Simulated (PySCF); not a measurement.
# H5O2PSi: core binding energies at several levels of theory, part 3 of 3

PySCF 2.14.0. Atoms count from 0. The steps go on from the part before.

### Step 10. X-ray photoelectron lines: SCAN, non-relativistic

Job settings and geometry (Å):

```
{"job": {"kind": "xps", "x2c": false}, "charge": 0, "multiplicity": 1}
O     -1.069386    -1.268335     0.651280
Si    -0.231175    -0.097766    -0.171234
O     -1.159223     1.246864    -0.481733
P      1.377538     0.522844     1.258593
H     -1.864739    -1.621410     0.242253
H      0.245720    -0.627801    -1.490058
H     -1.452397     1.371118    -1.388224
H      2.129916     1.170315     0.229194
H      2.083853    -0.711992     1.117142
```

With the program's defaults for keys left out, this is: delta-SCF UKS SCAN, pcX-2 on the ionised atom, pcseg-1 elsewhere, non-relativistic.

The log of the run:

```text
ground state, core basis on atom 0 (O), 120 functions
  cycle   1  E = -784.14165983  |g| = 1.03e+00
  cycle   2  E = -783.60277185  |g| = 1.95e+00
  cycle   3  E = -784.33029951  |g| = 1.24e-01
  cycle   4  E = -784.33286046  |g| = 7.28e-02
  cycle   5  E = -784.33389153  |g| = 2.68e-02
  cycle   6  E = -784.33401765  |g| = 7.01e-03
  cycle   7  E = -784.33402872  |g| = 2.51e-03
  cycle   8  E = -784.33403083  |g| = 3.43e-04
  E(ground) = -784.39230671 Eh
hole in O 1s of atom 0
  cycle   1  E = -763.74066285  |g| = 2.21e+00
  cycle   2  E = -761.58337798  |g| = 2.52e+00
  cycle   3  E = -764.24162708  |g| = 7.31e-01
  cycle   4  E = -764.50400434  |g| = 2.79e-01
  cycle   5  E = -764.53696618  |g| = 1.71e-01
  cycle   6  E = -764.54903228  |g| = 6.44e-02
  cycle   7  E = -764.55083680  |g| = 1.31e-02
  cycle   8  E = -764.55094229  |g| = 3.07e-03
  cycle   9  E = -764.55094982  |g| = 1.29e-03
  cycle  10  E = -764.55095081  |g| = 3.47e-04
  E(ion) = -764.61009252 Eh   <S^2> = 0.7616   hole on atom = 1.000   binding energy = 538.301 eV
ground state, core basis on atom 1 (Si), 131 functions
  cycle   1  E = -784.35468853  |g| = 7.77e-02
  cycle   2  E = -784.35276556  |g| = 1.26e-01
  cycle   3  E = -784.35573502  |g| = 1.27e-02
  cycle   4  E = -784.35575914  |g| = 5.47e-03
  cycle   5  E = -784.35576548  |g| = 1.93e-03
  cycle   6  E = -784.35576652  |g| = 4.36e-04
  E(ground) = -784.37563094 Eh
hole in Si 1s of atom 1
  cycle   1  E = -715.55799621  |g| = 4.32e+00
  cycle   2  E = -715.33810888  |g| = 2.29e+00
  cycle   3  E = -715.90202059  |g| = 1.07e+00
  cycle   4  E = -716.53658907  |g| = 3.80e-01
  cycle   5  E = -716.59062267  |g| = 1.64e-01
  cycle   6  E = -716.60175193  |g| = 4.63e-02
  cycle   7  E = -716.60279182  |g| = 1.22e-02
  cycle   8  E = -716.60290448  |g| = 4.28e-03
  cycle   9  E = -716.60291177  |g| = 2.60e-03
  cycle  10  E = -716.60291335  |g| = 7.63e-04
  cycle  11  E = -716.60291501  |g| = 2.13e-04
  E(ion) = -716.62961609 Eh   <S^2> = 0.7522   hole on atom = 1.000   binding energy = 1843.463 eV
hole in Si 2p of atom 1
  cycle   1  E = -780.05541626  |g| = 1.24e+00
  cycle   2  E = -779.70023584  |g| = 1.30e+00
  cycle   3  E = -780.27704507  |g| = 4.19e-01
  cycle   4  E = -780.36966158  |g| = 1.38e-01
  cycle   5  E = -780.37449763  |g| = 7.00e-02
  cycle   6  E = -780.37697889  |g| = 1.23e-02
  cycle   7  E = -780.37706306  |g| = 4.35e-03
  cycle   8  E = -780.37707633  |g| = 1.70e-03
  cycle   9  E = -780.37707564  |g| = 7.74e-04
  cycle  10  E = -780.37707573  |g| = 2.45e-04
  E(ion) = -780.40760349 Eh   <S^2> = 0.7525   hole on atom = 1.003   binding energy = 107.976 eV
  2p3/2 = 107.792 eV   2p1/2 = 108.410 eV
ground state, core basis on atom 3 (P), 131 functions
  cycle   1  E = -784.33185832  |g| = 5.78e-02
  cycle   2  E = -784.33146624  |g| = 6.46e-02
  cycle   3  E = -784.33244863  |g| = 1.01e-02
  cycle   4  E = -784.33246778  |g| = 5.24e-03
  cycle   5  E = -784.33247079  |g| = 8.70e-04
  cycle   6  E = -784.33247152  |g| = 1.24e-04
  E(ground) = -784.36432255 Eh
hole in P 1s of atom 3
  cycle   1  E = -704.40466898  |g| = 4.68e+00
  cycle   2  E = -704.54641312  |g| = 2.15e+00
  cycle   3  E = -705.07760817  |g| = 8.87e-01
  cycle   4  E = -705.49070947  |g| = 3.27e-01
  cycle   5  E = -705.53225293  |g| = 1.45e-01
  cycle   6  E = -705.54023035  |g| = 4.05e-02
  cycle   7  E = -705.54086050  |g| = 1.44e-02
  cycle   8  E = -705.54094535  |g| = 6.19e-03
  cycle   9  E = -705.54095712  |g| = 2.94e-03
  cycle  10  E = -705.54096003  |g| = 3.65e-04
  E(ion) = -705.57234833 Eh   <S^2> = 0.7520   hole on atom = 1.000   binding energy = 2144.039 eV
hole in P 2p of atom 3
  cycle   1  E = -778.91728140  |g| = 1.37e+00
  cycle   2  E = -778.86355141  |g| = 1.12e+00
  cycle   3  E = -779.26570837  |g| = 2.45e-01
  cycle   4  E = -779.29424588  |g| = 1.24e-01
  cycle   5  E = -779.29893729  |g| = 5.53e-02
  cycle   6  E = -779.30021819  |g| = 1.59e-02
  cycle   7  E = -779.30032632  |g| = 6.41e-03
  cycle   8  E = -779.30034183  |g| = 3.37e-03
  cycle   9  E = -779.30034610  |g| = 8.35e-04
  cycle  10  E = -779.30034802  |g| = 2.48e-04
  E(ion) = -779.34330618 Eh   <S^2> = 0.7537   hole on atom = 1.002   binding energy = 136.629 eV
  2p3/2 = 136.401 eV   2p1/2 = 137.280 eV
```

Run time: 17 s. Hardware: 1 thread of Arm Neoverse V1, shared host; peak memory 0.48 GiB.

Binding energies by hole, beside the orbital energy of the ground state; the difference holds orbital relaxation and, for a density functional, its self-interaction error:

```csv
hole,stands for,environment,ΔSCF (eV; 2p as the shell's mean),−ε (eV),⟨S²⟩
O1s on O0,"O0, O2","oxygen bonded to Si, H",538.30,516.4,0.762
Si1s on Si1,Si1,"silicon bonded to 2 O, P, H",1843.46,1790.3,0.752
Si2p on Si1,Si1,"silicon bonded to 2 O, P, H",108.00,97.1,0.752
P1s on P3,P3,"phosphorus bonded to Si, 2 H",2144.04,2086.9,0.752
P2p on P3,P3,"phosphorus bonded to Si, 2 H",136.69,125.6,0.754
```

Each hole run stands for the others of its class of like atoms.

With the spin-orbit splitting: Si1 2p3/2 107.79, 2p1/2 108.41 eV; P3 2p3/2 136.40, 2p1/2 137.28 eV. The table gives each 2p level as the mean over the whole 2p shell (two parts 2p3/2, one part 2p1/2), which differs a little from the single hole in the log.

### Step 11. Results

The summary covers parts 1 to 3.

| quantity | value |
| --- | --- |
| point group | C1 |
| rotational constants (main isotopes) | 6.22, 3.10, 2.30 GHz |
| O1s binding energies, SCAN/pcX-2 | O0 538.68 eV |
| Si1s binding energies, SCAN/pcX-2 | Si1 1847.81 eV |
| Si2p binding energies, SCAN/pcX-2 | Si1 107.95 eV |
| P1s binding energies, SCAN/pcX-2 | P3 2149.89 eV |
| P2p binding energies, SCAN/pcX-2 | P3 136.65 eV |
| O1s binding energies, B3LYP/pcX-2 | O0 538.48 eV |
| Si1s binding energies, B3LYP/pcX-2 | Si1 1846.47 eV |
| Si2p binding energies, B3LYP/pcX-2 | Si1 107.94 eV |
| P1s binding energies, B3LYP/pcX-2 | P3 2148.16 eV |
| P2p binding energies, B3LYP/pcX-2 | P3 136.48 eV |
| O1s binding energies, PBE0/pcX-2 | O0 537.96 eV |
| Si1s binding energies, PBE0/pcX-2 | Si1 1845.65 eV |
| Si2p binding energies, PBE0/pcX-2 | Si1 107.62 eV |
| P1s binding energies, PBE0/pcX-2 | P3 2147.44 eV |
| P2p binding energies, PBE0/pcX-2 | P3 136.24 eV |
| O1s binding energies, PBE/pcX-2 | O0 537.64 eV |
| Si1s binding energies, PBE/pcX-2 | Si1 1844.38 eV |
| Si2p binding energies, PBE/pcX-2 | Si1 107.19 eV |
| P1s binding energies, PBE/pcX-2 | P3 2146.18 eV |
| P2p binding energies, PBE/pcX-2 | P3 135.87 eV |
| O1s binding energies, HF/pcX-2 | O0 538.14 eV |
| Si1s binding energies, HF/pcX-2 | Si1 1848.94 eV |
| Si2p binding energies, HF/pcX-2 | Si1 107.63 eV |
| P1s binding energies, HF/pcX-2 | P3 2150.85 eV |
| P2p binding energies, HF/pcX-2 | P3 136.11 eV |
| O1s binding energies, SCAN/pcX-1 | O0 538.78 eV |
| Si1s binding energies, SCAN/pcX-1 | Si1 1848.00 eV |
| Si2p binding energies, SCAN/pcX-1 | Si1 108.25 eV |
| P1s binding energies, SCAN/pcX-1 | P3 2149.92 eV |
| P2p binding energies, SCAN/pcX-1 | P3 136.77 eV |
| O1s binding energies, SCAN/def2-TZVP | O0 539.35 eV |
| Si1s binding energies, SCAN/def2-TZVP | Si1 1851.64 eV |
| Si2p binding energies, SCAN/def2-TZVP | Si1 108.17 eV |
| P1s binding energies, SCAN/def2-TZVP | P3 2153.97 eV |
| P2p binding energies, SCAN/def2-TZVP | P3 137.01 eV |
| O1s binding energies, SCAN/pcX-2, non-relativistic | O0 538.30 eV |
| Si1s binding energies, SCAN/pcX-2, non-relativistic | Si1 1843.46 eV |
| Si2p binding energies, SCAN/pcX-2, non-relativistic | Si1 108.00 eV |
| P1s binding energies, SCAN/pcX-2, non-relativistic | P3 2144.04 eV |
| P2p binding energies, SCAN/pcX-2, non-relativistic | P3 136.69 eV |

**Reading.** Over 21 steps the energy fell by 0.158 eV; of the close pairs, P3–H8 changed most, 1.361 to 1.430 Å. No frequency check was run at this level, so the end point may be a saddle.
